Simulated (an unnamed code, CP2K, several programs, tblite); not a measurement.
Energy against volume for an ordered 4-atom cell of BeGeP2 on the zincblende lattice (R3m), at fixed shape and fractional coordinates, computed by several methods (PBE and r2SCAN, where shown, with plane waves in the unnamed code); the cell shown is that of r2SCAN. With free coordinates or axes held, a curve is too stiff, and on another method's shape its minimum isn't the method's own volume. Space group R3m (No. 160), trigonal; conventional cell a = 3.676 Å, c = 17.946 Å, 17.50 Å³ an atom. Be has 4 P at 2.17–2.22 Å; Ge has 4 P at 2.26–2.36 Å; P has 3 Be at 2.17 Å and 1 Ge at 2.26 Å; P has 1 Be at 2.22 Å and 3 Ge at 2.36 Å. No spin polarisation. The prototype was imposed, so other structures may be more stable. Energies count from each curve's lowest point; fits are third-order Birch-Murnaghan.

```cif
data_structure
_symmetry_space_group_name_H-M 'R3m:H'
_symmetry_Int_Tables_number 160
_cell_length_a 3.6761
_cell_length_b 3.6761
_cell_length_c 17.9455
_cell_angle_alpha 90.000
_cell_angle_beta 90.000
_cell_angle_gamma 120.000
_cell_volume 210.02
loop_
_atom_site_label
_atom_site_type_symbol
_atom_site_symmetry_multiplicity
_atom_site_Wyckoff_symbol
_atom_site_fract_x
_atom_site_fract_y
_atom_site_fract_z
_atom_site_occupancy
Be1 Be 3 a 0.66667 0.33333 0.32604 1
Ge1 Ge 3 a 0.33333 0.66667 0.17399 1
P1 P 3 a 0.33333 0.66667 0.30018 1
P2 P 3 a 0.00000 0.00000 0.11646 1
```

Q: PBE/DZVP (CP2K), on the shape of the cell shown, gives
```
V (Å³/atom)  E (meV/atom)
     15.402        144.41
     16.452         50.47
     17.502          7.32
     18.552          0.00
     19.602         19.94
```
What equilibrium volume and bulk modulus follow?

A: V₀ = 18.26 Å³ an atom and B₀ = 77 GPa.

r2SCAN, on the shape of its own relaxed cell:
```
V (Å³/atom)  E (meV/atom)
     16.452         20.52
     16.977          4.89
     17.502          0.00
     18.027          4.29
     18.552         16.43
```
V₀ = 17.51 Å³ an atom and B₀ = 93 GPa.

light PBE (260 eV and a coarse mesh), on the shape of the cell shown:

| V (Å³/atom) | E (meV/atom) |
| --- | --- |
| 16.102 | 59.24 |
| 16.802 | 24.97 |
| 17.502 | 0.49 |
| 18.202 | 0.00 |
| 18.902 | 16.15 |
| 19.602 | 40.30 |

The points scatter about the fit by more than 0.3 meV an atom, since at so low a cutoff the number of plane waves jumps with the volume, so no fit is quoted.

Q: PBE, on the shape of its own relaxed cell, gives
```tsv
V (Å³/atom)	E (meV/atom)
16.698	19.24
17.231	4.62
17.764	0.00
18.297	3.92
18.830	15.14
```
What equilibrium volume and bulk modulus follow?

A: V₀ = 17.77 Å³ an atom and B₀ = 85 GPa.

GFN2-xTB (tblite), on the shape of the cell shown, as a cluster of 108 atoms at the zone centre:
```csv
V (Å³/atom),E (meV/atom)
15.402,172.49
16.452,69.25
17.502,16.07
18.552,0.00
19.602,11.06
```
V₀ = 18.60 Å³ an atom and B₀ = 72 GPa.

Wall time of the runs, where recorded: PBE single point in the unnamed code (11 runs, 4 atoms), 0.73 to 2.6 s each on 2 threads; r2SCAN single point in the unnamed code (5 runs, 4 atoms), 6.1 to 6.8 s each on 2 threads. They ran on Arm Neoverse V1. The times give a sense of scale, and aren't a controlled comparison. The hosts were shared, and the unnamed code was a development build.
